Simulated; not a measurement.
# Cs3SiPt: a trial structure relaxed

Where does this trial cell of Cs3SiPt go when cell and atoms are let free?

Program: an electronic-structure code. Level of theory: DFT PBE, scalar-relativistic, plane waves, PAW. These are calculated values, not measurements.

2 further runs of the same task are left out: 1 that didn't finish, 1 set aside as unsound or not needed.

### 1 Starting point

Symmetry: P6/mmm, No. 191, hexagonal system. The conventional cell has a = 4.580 Å, b = 4.580 Å, c = 7.106 Å, α = 90.00°, β = 90.00°, γ = 120.00°. Around Cs (site symmetry mmm) lie 4 Cs at 2.29 Å and 2 Pt at 2.29 Å. Si (site symmetry 6/mmm) has 2 Pt at 3.55 Å as nearest neighbours. Around Pt (site symmetry 6/mmm) lie 6 Cs at 2.29 Å.

As a file:

```cif
data_structure
_symmetry_space_group_name_H-M 'P6/mmm'
_symmetry_Int_Tables_number 191
_cell_length_a 4.5805
_cell_length_b 4.5805
_cell_length_c 7.1055
_cell_angle_alpha 90.000
_cell_angle_beta 90.000
_cell_angle_gamma 120.000
_cell_volume 129.11
loop_
_atom_site_label
_atom_site_type_symbol
_atom_site_symmetry_multiplicity
_atom_site_Wyckoff_symbol
_atom_site_fract_x
_atom_site_fract_y
_atom_site_fract_z
_atom_site_occupancy
Cs1 Cs 3 g 0.50000 0.00000 0.50000 1
Si1 Si 1 a 0.00000 0.00000 0.00000 1
Pt1 Pt 1 b 0.00000 0.00000 0.50000 1
```

The cell is invented: random cell by space group and Wyckoff sites (P6/mmm, No. 191). Lengths come from tabulated atomic sizes and are only a guess.

### 2 Probe: one point on a coarse mesh

File input.yaml:

```yaml
crystal:
  lattice:
    - [4.58046209, 0.0, 0.0]
    - [-2.29023104, 3.96679653, 0.0]
    - [0.0, 0.0, 7.10553501]
  atoms:
    - { symbol: Cs, position: [0.5, 0.0, 0.5] }
    - { symbol: Cs, position: [0.0, 0.5, 0.5] }
    - { symbol: Cs, position: [0.5, 0.5, 0.5] }
    - { symbol: Si, position: [0.0, 0.0, 0.0] }
    - { symbol: Pt, position: [0.0, 0.0, 0.5] }
basis:
  ecutwfc: 420
kpoints:
  mp_grid: { grid: [6, 6, 4] }
hamiltonian:
  xc: pbe
scf:
  occupations: { method: gaussian, width: 0.1 }
  lower_state_search: "off"
output:
  forces: true
  stress: true
  eigenvalues: true
```

Started as:

```bash
> dft run input.yaml --threads 1 --pin off --max-ram 2560MiB --backend cpu --events-out ev --progress --plain --runs-dir out
```

The program printed (excerpt; [...] marks lines left out):

```text
[...]
SCF converged after 11 iterations
Free energy (F): -30118.950399 eV
[...]
E sigma→0 (E₀):  -30118.940319 eV
Entropy (-TS):   -0.020160 eV (-4.032 meV/atom)
Fermi energy:    11.609023 eV
[...]
--- Forces (eV/Å), atoms counted from 1 ---
  atom   1  Cs    -0.00000000     0.00000000     0.00000000
  atom   2  Cs    -0.00000000     0.00000000     0.00000000
  atom   3  Cs    -0.00000000    -0.00000000     0.00000000
  atom   4  Si     0.00000000     0.00000000     0.00000000
  atom   5  Pt    -0.00000000    -0.00000000     0.00000000
[...]
--- Stress (GPa, compression-positive) ---
      217.670236      -0.000000       0.000000
       -0.000000     217.670236       0.000000
        0.000000       0.000000      -7.038374
  P = ⅓ Tr σ = 142.7674 GPa (1427.674 kbar)
--- Band table (eV; the first three rows and the last of 21) ---
[...]
```

Wall time 7.7 s (1 thread of Arm Neoverse V2, shared host); peak memory 0.41 GiB.

From the probe: pressure 142.8 GPa, largest force 0.00 eV/Å, gap on this mesh none (metal). A guess like this is first relaxed loosely on the coarse mesh.

(Part 1 of 3 ends here.)
